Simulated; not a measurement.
# B3O2: one candidate structure, part 2 of 3

Aim: relax B3O2 from this start, anti-corundum type (R-3c, No. 167), and see where it ends.

DFT PBE, scalar-relativistic, plane waves, PAW.

**3. Coarse relaxation (candidate A)**

input.yaml reads:

```yaml
crystal:
  lattice:
    - [2.2338152112, 1.2896938135, 4.0658791377]
    - [-2.2338152112, 1.2896938135, 4.0658791377]
    - [0.0, -2.5793876271, 4.0658791377]
  atoms:
    - { symbol: B, position: [0.05625, 0.44375, 0.75] }
    - { symbol: B, position: [0.75, 0.05625, 0.44375] }
    - { symbol: B, position: [0.44375, 0.75, 0.05625] }
    - { symbol: B, position: [0.94375, 0.55625, 0.25] }
    - { symbol: B, position: [0.25, 0.94375, 0.55625] }
    - { symbol: B, position: [0.55625, 0.25, 0.94375] }
    - { symbol: O, position: [0.85218, 0.85218, 0.85218] }
    - { symbol: O, position: [0.64782, 0.64782, 0.64782] }
    - { symbol: O, position: [0.14782, 0.14782, 0.14782] }
    - { symbol: O, position: [0.35218, 0.35218, 0.35218] }
basis:
  ecutwfc: 420
kpoints:
  mp_grid: { grid: [6, 6, 6] }
hamiltonian:
  xc: pbe
scf:
  occupations: { method: gaussian, width: 0.1 }
  lower_state_search: "off"
output:
  forces: true
  stress: true
  eigenvalues: true
relax:
  adjacent_minimum: "off"
  f_tol: 0.04
  max_steps: 70
  cell: { stress_tol: 0.4 }
```

On the command line:

```console
$ dft run input.yaml --threads 1 --pin off --max-ram 2560MiB --backend cpu --events-out ev --progress --plain --runs-dir out
```

The log of the run:

```text
Warning: RAYON_NUM_THREADS=1 ignored (pool sized by the plan → 1); use --threads N
Engine: dft, x86_64-unknown-linux-gnu
Pseudopotentials: kind: paw
Pseudopotential: B, paw, valence charge 3, recommended cutoff 420 eV (normal), B.paw
Pseudopotential: O, paw, valence charge 6, recommended cutoff 420 eV (normal), O.paw
Functional definition: PBE
  parameter kappa = 0.804
  parameter beta = 0.06672455060314922
  exchange = pbe_x(kappa = kappa, mu = beta*pi^2/3)
  correlation = pbe_c(beta = beta)
Crystal: 10 atoms, lattice volume = 70.281 Å³
Basis set: ecut = 420 eV, 1363 PW (Γ), exchange–correlation on 72×72×72 points (8 copies of the dense FFT grid, shifted against one another)
Bands: 31, of which v1, the nominal top of the filled ones, is band 21 counted from 1 (20 counted from 0)
Symmetry: 12 space group operations
Space group: R-3c (ITA 167), of the structure as read, at distance tolerance 4.1e-5 Å
k-points: 32 of 216
Non-local potential: B, projectors of the file, l = 0: 2, l = 1: 2, l = 2: 1
Non-local potential: O, projectors of the file, l = 0: 2, l = 1: 2, l = 2: 1
PAW form: soft (Blöchl's): semilocal exchange-correlation on the pseudo side does not see the compensation charge
PAW one-centre angular grid: B, 110 points (default); XC on 64 Gauss nodes
PAW one-centre angular grid: O, 110 points (default); XC on 64 Gauss nodes
Initial density: superposition of atomic densities (neutral atoms: chi_scale 0, normalization atom), corrected by the library's trained network
Initial wavefunctions: pseudopotential atomic-orbital guess
Functional: x = pbe(κ = 0.804, μ = 0.2195149727645171), c = pbe(β = 0.06672455060314922)
SCF iter   1: F=—  HF=-3177.734828 eV  |F-HF|=—  |Δ(HF+E_count)|=         —  Δρ=1.01e-2  dr2=3.66e-2  ethr=1.77e-3  ⟨swp⟩=4.1  Hψ=3896  notcnv=0  defer=3
preconditioner: auto → Kerker (q_TF=auto, 2.504 Å⁻¹)  [metal: Δε(μ)=0.029 eV  Ē_g=13.488 eV  σ=0.100 eV  W_gap=0.16  n_scr=14 (ndim 8)  ℏωp=28.7 eV  f_vac=0.000  D(μ)=2.25/eV (n_scr^D=14)]
SCF iter   2: F=—  HF=-3177.731686 eV  |F-HF|=—  |Δ(HF+E_count)|=   3.14e-3  Δρ=5.64e-3  dr2=1.33e-2  ethr=8.71e-5  ⟨swp⟩=1.3  Hψ=1313  notcnv=0  defer=4
SCF iter   3: F=—  HF=-3177.730390 eV  |F-HF|=—  |Δ(HF+E_count)|=   1.30e-3  Δρ=1.77e-3  dr2=1.49e-3  ethr=3.16e-5  ⟨swp⟩=2.9  Hψ=1652  notcnv=0  defer=4
SCF iter   4: F=—  HF=-3177.730064 eV  |F-HF|=—  |Δ(HF+E_count)|=   3.26e-4  Δρ=5.05e-4  dr2=1.17e-4  ethr=3.54e-6  ⟨swp⟩=2.0  Hψ=1379  notcnv=0  defer=4
SCF iter   5: F=—  HF=-3177.730055 eV  |F-HF|=—  |Δ(HF+E_count)|=   8.89e-6  Δρ=8.52e-5  dr2=4.39e-6  ethr=2.78e-7  ⟨swp⟩=2.3  Hψ=1540  notcnv=0  defer=4
SCF iter   6: F=—  HF=-3177.730056 eV  |F-HF|=—  |Δ(HF+E_count)|=   6.45e-7  Δρ=1.94e-5  dr2=1.81e-7  ethr=1.05e-8  ⟨swp⟩=2.7  Hψ=1484  notcnv=0  defer=4
SCF iter   7: F=-3177.730056 eV  HF=-3177.730056 eV  |F-HF|=2.06e-9  |Δ(HF+E_count)|=   1.96e-8  Δρ=2.84e-6  dr2=3.24e-9  ethr=2.38e-10  ⟨swp⟩=7.6  Hψ=3409  notcnv=0
SCF 1 converged in 7 iterations: F = -3177.730056 eV  dr2 = 3.24e-9
relax step   1: F+E_penalty+E_count = -3177.73005590 eV  Δ(F+E_penalty+E_count) = +0.000e0 eV  max|allowed force component| = 1.826e0 eV/Å  Δτ_max = 0.0000 Å  P = +31.036 GPa  Ω = 70.281 Å³  (7 SCF iters, dr2 threshold 1.00e-7 eV, accepted)
Crystal: 10 atoms, lattice volume = 75.604 Å³
Basis set: ecut = 420 eV, 1509 PW (Γ), exchange–correlation on 72×72×72 points (8 copies of the dense FFT grid, shifted against one another)
Initial density: handed on by an earlier stage of this run
Initial wavefunctions: those handed on with the density
iter 1 solved again at ethr=5.19e-5 eV; its pass at ethr=3.10e-3 eV (dr2=2.18e-2 eV) is discarded
SCF iter   1: F=—  HF=-3178.907306 eV  |F-HF|=—  |Δ(HF+E_count)|=         —  Δρ=7.25e-3  dr2=2.22e-2  ethr=5.19e-5  ⟨swp⟩=1.2  Hψ=5291  notcnv=0
preconditioner: auto → Kerker (q_TF=auto, 2.474 Å⁻¹)  [metal: Δε(μ)=0.012 eV  Ē_g=12.829 eV  σ=0.100 eV  W_gap=0.07  n_scr=14 (ndim 8)  ℏωp=27.7 eV  f_vac=0.000  D(μ)=2.59/eV (n_scr^D=14)]
SCF iter   2: F=—  HF=-3178.905347 eV  |F-HF|=—  |Δ(HF+E_count)|=   1.96e-3  Δρ=4.39e-3  dr2=7.61e-3  ethr=5.19e-5  ⟨swp⟩=1.0  Hψ=992  notcnv=0
SCF iter   3: F=—  HF=-3178.905118 eV  |F-HF|=—  |Δ(HF+E_count)|=   2.29e-4  Δρ=1.53e-3  dr2=1.46e-3  ethr=1.81e-5  ⟨swp⟩=2.0  Hψ=1667  notcnv=0
SCF iter   4: F=—  HF=-3178.904824 eV  |F-HF|=—  |Δ(HF+E_count)|=   2.94e-4  Δρ=3.11e-4  dr2=3.86e-5  ethr=3.48e-6  ⟨swp⟩=2.1  Hψ=1471  notcnv=0
SCF iter   5: F=—  HF=-3178.904838 eV  |F-HF|=—  |Δ(HF+E_count)|=   1.38e-5  Δρ=6.52e-5  dr2=2.09e-6  ethr=9.20e-8  ⟨swp⟩=2.6  Hψ=1643  notcnv=0
SCF iter   6: F=-3178.904838 eV  HF=-3178.904838 eV  |F-HF|=1.10e-8  |Δ(HF+E_count)|=   1.94e-7  Δρ=8.29e-6  dr2=2.46e-8  ethr=2.38e-9  ⟨swp⟩=5.4  Hψ=3728  notcnv=0
SCF 2 converged in 6 iterations: F = -3178.904838 eV  dr2 = 2.46e-8
relax step   2: F+E_penalty+E_count = -3178.90483789 eV  Δ(F+E_penalty+E_count) = -1.175e0 eV  max|allowed force component| = 1.664e0 eV/Å  Δτ_max = 0.0469 Å  P = +13.386 GPa  Ω = 75.604 Å³  energy of the carried Pulay correction = -2.516e-2 eV  (6 SCF iters, dr2 threshold 1.00e-6 eV, accepted)
Crystal: 10 atoms, lattice volume = 78.423 Å³
Basis set: ecut = 420 eV, 1581 PW (Γ), exchange–correlation on 72×72×72 points (8 copies of the dense FFT grid, shifted against one another)
iter 1 solved again at ethr=1.09e-4 eV; its pass at ethr=3.10e-3 eV (dr2=4.58e-2 eV) is discarded
SCF iter   1: F=—  HF=-3180.627762 eV  |F-HF|=—  |Δ(HF+E_count)|=         —  Δρ=1.45e-2  dr2=4.61e-2  ethr=1.09e-4  ⟨swp⟩=1.0  Hψ=5624  notcnv=0
preconditioner: auto → Kerker (q_TF=auto, 2.459 Å⁻¹)  [metal: Δε(μ)=0.020 eV  Ē_g=12.568 eV  σ=0.100 eV  W_gap=0.11  n_scr=14 (ndim 8)  ℏωp=27.2 eV  f_vac=0.000  D(μ)=3.54/eV (n_scr^D=26)]
SCF iter   2: F=—  HF=-3180.629033 eV  |F-HF|=—  |Δ(HF+E_count)|=   1.27e-3  Δρ=7.74e-3  dr2=1.44e-2  ethr=1.09e-4  ⟨swp⟩=1.0  Hψ=992  notcnv=0
SCF iter   3: F=—  HF=-3180.631559 eV  |F-HF|=—  |Δ(HF+E_count)|=   2.53e-3  Δρ=1.38e-3  dr2=1.11e-3  ethr=3.43e-5  ⟨swp⟩=2.0  Hψ=1658  notcnv=0
SCF iter   4: F=—  HF=-3180.631437 eV  |F-HF|=—  |Δ(HF+E_count)|=   1.22e-4  Δρ=5.10e-4  dr2=1.25e-4  ethr=2.64e-6  ⟨swp⟩=2.1  Hψ=1494  notcnv=0
SCF iter   5: F=—  HF=-3180.631444 eV  |F-HF|=—  |Δ(HF+E_count)|=   6.73e-6  Δρ=1.09e-4  dr2=6.32e-6  ethr=2.98e-7  ⟨swp⟩=2.1  Hψ=1503  notcnv=0
SCF iter   6: F=-3180.631445 eV  HF=-3180.631445 eV  |F-HF|=2.86e-8  |Δ(HF+E_count)|=   9.53e-7  Δρ=1.39e-5  dr2=9.24e-8  ethr=2.38e-9  ⟨swp⟩=5.2  Hψ=4046  notcnv=0
SCF 3 converged in 6 iterations: F = -3180.631445 eV  dr2 = 9.24e-8
relax step   3: F+E_penalty+E_count = -3180.63144512 eV  Δ(F+E_penalty+E_count) = -1.727e0 eV  max|allowed force component| = 2.184e0 eV/Å  Δτ_max = 0.1055 Å  P = +2.195 GPa  Ω = 78.423 Å³  energy of the carried Pulay correction = -3.775e-2 eV  (6 SCF iters, dr2 threshold 1.00e-6 eV, accepted)
[... from here on, the SCF cycles and remarks between the steps are left out ...]
relax step   4: F+E_penalty+E_count = -3183.12661955 eV  Δ(F+E_penalty+E_count) = -2.495e0 eV  max|allowed force component| = 2.329e0 eV/Å  Δτ_max = 0.1842 Å  P = -13.338 GPa  Ω = 83.415 Å³  energy of the carried Pulay correction = -5.893e-2 eV  (6 SCF iters, dr2 threshold 1.00e-6 eV, accepted)
relax step   5: F+E_penalty+E_count = -3186.14600658 eV  Δ(F+E_penalty+E_count) = -3.019e0 eV  max|allowed force component| = 1.791e0 eV/Å  Δτ_max = 0.1910 Å  P = -15.952 GPa  Ω = 83.635 Å³  energy of the carried Pulay correction = -5.984e-2 eV  (6 SCF iters, dr2 threshold 1.00e-6 eV, accepted)
relax step   6: F+E_penalty+E_count = -3188.18934684 eV  Δ(F+E_penalty+E_count) = -2.043e0 eV  max|allowed force component| = 9.734e-1 eV/Å  Δτ_max = 0.1636 Å  P = -9.871 GPa  Ω = 80.747 Å³  energy of the carried Pulay correction = -4.778e-2 eV  (6 SCF iters, dr2 threshold 1.00e-6 eV, accepted)
relax step   7: F+E_penalty+E_count = -3189.05455726 eV  Δ(F+E_penalty+E_count) = -8.652e-1 eV  max|allowed force component| = 5.351e-1 eV/Å  Δτ_max = 0.1424 Å  P = -2.882 GPa  Ω = 77.218 Å³  energy of the carried Pulay correction = -3.242e-2 eV  (6 SCF iters, dr2 threshold 1.00e-6 eV, accepted)
relax step   8: F+E_penalty+E_count = -3189.36423794 eV  Δ(F+E_penalty+E_count) = -3.097e-1 eV  max|allowed force component| = 4.932e-1 eV/Å  Δτ_max = 0.0577 Å  P = +1.511 GPa  Ω = 74.666 Å³  energy of the carried Pulay correction = -2.086e-2 eV  (6 SCF iters, dr2 threshold 1.00e-6 eV, accepted)
relax step   9: F+E_penalty+E_count = -3189.34778310 eV  Δ(F+E_penalty+E_count) = +1.645e-2 eV  max|allowed force component| = 5.285e-1 eV/Å  Δτ_max = 0.0997 Å  P = +3.371 GPa  Ω = 73.141 Å³  energy of the carried Pulay correction = -1.375e-2 eV  (6 SCF iters, dr2 threshold 1.00e-6 eV, rejected (line search))
relax step  10: F+E_penalty+E_count = -3189.45309031 eV  Δ(F+E_penalty+E_count) = -8.885e-2 eV  max|allowed force component| = 2.463e-1 eV/Å  Δτ_max = 0.0564 Å  P = -0.557 GPa  Ω = 75.064 Å³  energy of the carried Pulay correction = -2.269e-2 eV  (7 SCF iters, accepted)
relax step  11: F+E_penalty+E_count = -3189.45736088 eV  Δ(F+E_penalty+E_count) = -4.271e-3 eV  max|allowed force component| = 1.542e-1 eV/Å  Δτ_max = 0.0331 Å  P = +1.338 GPa  Ω = 75.137 Å³  energy of the carried Pulay correction = -2.302e-2 eV  (6 SCF iters, dr2 threshold 1.00e-6 eV, accepted)
relax step  12: F+E_penalty+E_count = -3189.46081129 eV  Δ(F+E_penalty+E_count) = -3.450e-3 eV  max|allowed force component| = 5.706e-3 eV/Å  Δτ_max = 0.0106 Å  P = -0.142 GPa  Ω = 75.325 Å³  energy of the carried Pulay correction = -2.388e-2 eV  (6 SCF iters, dr2 threshold 1.00e-6 eV, accepted)
relax step  13: F+E_penalty+E_count = -3189.72574895 eV  Δ(F+E_penalty+E_count) = -2.649e-1 eV  max|allowed force component| = 3.891e-2 eV/Å  Δτ_max = 0.0000 Å  P = +3.741 GPa  Ω = 75.325 Å³  stress off target by 5.52e0 GPa  SCF on the basis re-selected at this cell (its energy is not comparable with the rows above)  (6 SCF iters)
relax step  14: F+E_penalty+E_count = -3189.74526584 eV  Δ(F+E_penalty+E_count) = -1.952e-2 eV  max|allowed force component| = 2.089e-2 eV/Å  Δτ_max = 0.0051 Å  P = +0.376 GPa  Ω = 76.264 Å³  energy of the carried Pulay correction = -4.053e-3 eV  (6 SCF iters, dr2 threshold 1.00e-6 eV, accepted)
relax step  15: F+E_penalty+E_count = -3189.74475620 eV  Δ(F+E_penalty+E_count) = +5.096e-4 eV  max|allowed force component| = 5.971e-4 eV/Å  Δτ_max = 0.0008 Å  P = +0.005 GPa  Ω = 76.389 Å³  energy of the carried Pulay correction = -4.745e-3 eV  (6 SCF iters, dr2 threshold 5.18e-7 eV, accepted)
iter 1 solved again at ethr=7.83e-8 eV; its pass at ethr=3.10e-3 eV (dr2=3.29e-5 eV) is discarded
SCF iter   1: F=—  HF=-3189.750330 eV  |F-HF|=—  |Δ(HF+E_count)|=         —  Δρ=2.03e-4  dr2=2.82e-6  ethr=7.83e-8  ⟨swp⟩=3.3  Hψ=6887  notcnv=0
SCF iter   2: F=—  HF=-3189.750393 eV  |F-HF|=—  |Δ(HF+E_count)|=   6.32e-5  Δρ=1.03e-4  dr2=6.51e-7  ethr=6.73e-9  ⟨swp⟩=2.9  Hψ=1770  notcnv=0
SCF iter   3: F=—  HF=-3189.750409 eV  |F-HF|=—  |Δ(HF+E_count)|=   1.57e-5  Δρ=1.05e-5  dr2=1.18e-8  ethr=1.55e-9  ⟨swp⟩=3.0  Hψ=1923  notcnv=0
iter 4 did not close the SCF: its close was put off for the readings that it lacked (scf_convergence_deferred on its scf_iter line)
SCF iter   4: F=-3189.750409 eV  HF=-3189.750409 eV  |F-HF|=4.82e-10  |Δ(HF+E_count)|=   1.01e-7  Δρ=8.63e-7  dr2=2.79e-10  ethr=2.81e-11  ⟨swp⟩=2.5  Hψ=1743  notcnv=0
iter 5 did not close the SCF: its close was put off for the readings that it lacked (scf_convergence_deferred on its scf_iter line)
SCF iter   5: F=-3189.750409 eV  HF=-3189.750409 eV  |F-HF|=4.55e-13  |Δ(HF+E_count)|=  5.26e-10  Δρ=1.54e-7  dr2=1.99e-11  ethr=1.00e-12  ⟨swp⟩=2.2  Hψ=1593  notcnv=0
SCF iter   6: F=-3189.750409 eV  HF=-3189.750409 eV  |F-HF|=1.36e-12  |Δ(HF+E_count)|=  3.18e-12  Δρ=3.50e-8  dr2=1.23e-12  ethr=1.00e-12  ⟨swp⟩=1.2  Hψ=2257  notcnv=0
SCF 16 converged in 6 iterations: F = -3189.750409 eV  dr2 = 1.23e-12
relax step  16: F+E_penalty+E_count = -3189.75040874 eV  Δ(F+E_penalty+E_count) = -5.653e-3 eV  max|allowed force component| = 1.294e-3 eV/Å  Δτ_max = 0.0000 Å  P = +0.036 GPa  Ω = 76.389 Å³  stress off target by 9.73e-2 GPa  SCF on the basis re-selected at this cell (its energy is not comparable with the rows above)  (6 SCF iters)
basis re-selected at this cell: Δ(F+E_penalty+E_count) = -5.653e-3 eV, ΔP = +0.030 GPa vs the last step (what re-selecting the basis moved, of the pressure what is left beyond the Pulay correction that the steps carried, after the strain that the cell walked since its last selection, with what the two solves' SCF thresholds leave and, on support functions, any second-order correction that the steps lacked; it is no measure of the basis error at this ecutwfc). This SCF's stress stands 9.73e-2 GPa from its target on what of the cell is left free (relax.cell.stress_tol is 4.00e-1 GPa) and its largest allowed force component is 1.29e-3 eV/Å (relax.f_tol is 4.00e-2 eV/Å): within both
SCF converged after 6 iterations
Free energy (F): -3189.750409 eV
Harris-Foulkes:  -3189.750409 eV  (|F-HF|=1.36e-12)
Internal energy: -3189.727714 eV  (E = F + TS)
E sigma→0 (E₀):  -3189.739061 eV
Entropy (-TS):   -0.022695 eV (-2.269 meV/atom)
Fermi energy:    9.166898 eV
--- Per-component energies (eV) ---
  E_band       = -15.260656
  E_kinetic    = 978.887826
  E_local      = -1538.819024  (includes V_loc(G=0)·N_el)
  E_nonlocal   = 259.418350
  E_hartree    = 517.982667
  E_xc         = -478.518541
  E_vxc        = -593.924026  (∫ρ·V_xc dr)
  E_paw        = -1101.568388  (= ΣΔE_a)
  E_vpaw       = -156.798605  (= ΣTr[D̂ρ^β])
  E_aug_tail   = 0.009485  (compensation charges beyond the density's cutoff)
  E_ewald      = -1827.120090
  E_smearing   = -0.022695  (= −TS)
  E_closure    = 0.000000  (closes the sum)
  Σ components = -3189.750409   (vs F -3189.750409, Δ=0.00e0)
--- Forces (eV/Å), atoms counted from 1 ---
  atom   1  B      0.00008372    -0.00000000     0.00000000
  atom   2  B     -0.00004186     0.00007250     0.00000000
  atom   3  B     -0.00004186    -0.00007250    -0.00000000
  atom   4  B     -0.00008372     0.00000000    -0.00000000
  atom   5  B      0.00004186    -0.00007250    -0.00000000
  atom   6  B      0.00004186     0.00007250     0.00000000
  atom   7  O     -0.00000000     0.00000000    -0.00129439
  atom   8  O      0.00000000    -0.00000000     0.00129439
  atom   9  O      0.00000000    -0.00000000     0.00129439
  atom  10  O     -0.00000000     0.00000000    -0.00129439
  max |Σ_I F_I| component: 4.63e-18 eV/Å
--- Stress (GPa, compression-positive) ---
        0.097291      -0.000000       0.000000
       -0.000000       0.097291       0.000000
        0.000000       0.000000      -0.087247
  P = ⅓ Tr σ = 0.0358 GPa (0.358 kbar)
--- Band table (eV; the first three rows and the last of 32) ---
  k-point 0: bands = ["-14.2476", "-13.2462", "-12.5041", "-12.4691", "-1.6900", "-1.6900", "-1.0781", "-1.0781", "0.1883", "0.1883", "0.3739", "0.3739", "0.6012", "1.6037", "3.2142", "4.7463", "5.2694", "5.7776", "5.7776", "8.5870", "8.5870", "10.9561", "11.1402", "11.1755", "11.1755", "15.3376", "15.3376", "16.2831", "16.9481", "16.9481", "18.2529"]
  k-point 1: bands = ["-14.1693", "-13.2821", "-12.5400", "-12.4922", "-2.0736", "-1.7197", "-0.8444", "-0.4937", "-0.1560", "-0.1492", "0.2935", "0.4136", "0.6703", "1.4145", "3.3911", "4.8673", "5.7021", "6.3003", "6.3032", "8.4875", "8.4877", "10.3973", "10.7498", "11.0193", "11.0286", "14.0261", "15.4613", "16.3138", "17.2071", "17.2961", "17.8172"]
  k-point 2: bands = ["-13.9554", "-13.4190", "-12.5964", "-12.5472", "-2.2124", "-1.6262", "-1.0873", "-0.7606", "-0.3814", "0.0004", "0.3267", "0.4051", "0.9922", "1.1647", "3.8188", "4.7162", "6.8604", "7.5241", "7.5689", "8.3488", "8.3944", "9.4635", "10.0373", "10.3815", "10.4307", "11.9339", "15.6164", "16.3166", "16.7650", "16.9095", "18.0115"]
  k-point 31: bands = ["-13.3297", "-13.3297", "-12.9542", "-12.9542", "-1.8633", "-1.8633", "-1.8633", "-1.8633", "0.2321", "0.2321", "0.6045", "0.6045", "0.6045", "0.6045", "4.8964", "4.8964", "8.2965", "8.2965", "8.9774", "8.9774", "8.9774", "8.9774", "11.0925", "11.0925", "11.0925", "11.0925", "13.6550", "13.6550", "17.1966", "17.1966", "17.1966"]
--- Relaxed structure (14 steps of the walk, 13 accepted, 2 SCFs on fresh bases) ---
  F+E_penalty+E_count = -3189.75040874 eV   max|allowed force component| = 1.294e-3 eV/Å   (the final SCF, on the basis selected at the relaxed cell)
  cell:  # Å, volume = 76.3895 Å³
    - [2.57709323408992, 1.487885472414968, 3.3203400036465243]
    - [-2.57709323408992, 1.487885472414968, 3.3203400036465243]
    - [2.4178607088695244e-34, -2.9757709448707677, 3.3203400036282273]
  atoms:
    - { symbol: B, position: [0.24999683781700827, 0.2500031621829918, 0.75] }
    - { symbol: B, position: [0.75, 0.24999683781700827, 0.2500031621829918] }
    - { symbol: B, position: [0.2500031621829918, 0.7500000000000002, 0.24999683781700813] }
    - { symbol: B, position: [0.7500031621829918, 0.7499968378170083, 0.25] }
    - { symbol: B, position: [0.2500000000000001, 0.7500031621829918, 0.7499968378170082] }
    - { symbol: B, position: [0.7499968378170082, 0.24999999999999994, 0.7500031621829919] }
    - { symbol: O, position: [0.8746176406336861, 0.8746176406336861, 0.8746176406336857] }
    - { symbol: O, position: [0.6253823593663141, 0.6253823593663141, 0.6253823593663141] }
    - { symbol: O, position: [0.12538235936631423, 0.12538235936631423, 0.12538235936631426] }
    - { symbol: O, position: [0.3746176406336858, 0.3746176406336858, 0.37461764063368574] }
```

Run time: 35 s. Hardware: 1 thread of Intel Xeon 6975P-C (Granite Rapids), shared host; peak memory 0.42 GiB.

Step by step:

| step | E - E(step 1) (eV/cell) | largest force component (eV/Å) | pressure (GPa) | volume (Å³) |
| --- | --- | --- | --- | --- |
| 1 | 0.0000 | 1.8262 | 31.04 | 70.28 |
| 2 | -1.1748 | 1.6635 | 13.39 | 75.60 |
| 3 | -2.9014 | 2.1838 | 2.20 | 78.42 |
| 4 | -5.3966 | 2.3293 | -13.34 | 83.41 |
| 5 | -8.4160 | 1.7910 | -15.95 | 83.63 |
| 6 | -10.4593 | 0.9734 | -9.87 | 80.75 |
| 7 | -11.3245 | 0.5351 | -2.88 | 77.22 |
| 8 | -11.6342 | 0.4932 | 1.51 | 74.67 |
| 9 | -11.6177 | 0.5285 | 3.37 | 73.14 |
| 10 | -11.7230 | 0.2463 | -0.56 | 75.06 |
| 11 | -11.7273 | 0.1542 | 1.34 | 75.14 |
| 12 | -11.7308 | 0.0057 | -0.14 | 75.32 |
| 13 | -11.9957 | 0.0389 | 3.74 | 75.32 |
| 14 | -12.0152 | 0.0209 | 0.38 | 76.26 |
| 15 | -12.0147 | 0.0006 | 0.01 | 76.39 |
| 16 | -12.0204 | 0.0013 | 0.04 | 76.39 |

Step 1 is the start. Steps 13, 16 each repeat the geometry before them on a plane-wave basis chosen anew, so the energy can jump there without any move. Step 9 was tried and not accepted.

Lengths and angles in the start's conventional setting:

|  | before | after | change |
| --- | --- | --- | --- |
| a (Å) | 4.468 | 5.154 | +15.4 % |
| b (Å) | 4.468 | 5.154 | +15.4 % |
| c (Å) | 12.198 | 9.961 | -18.3 % |
| volume (Å³/atom) | 7.03 | 7.64 | +8.7 % |
| shortest distance (Å) | 1.741 | 1.546 | -11.2 % |
| space group (0.01 Å) | R-3c | R-3m | changed |


[end of part 2 of 3]
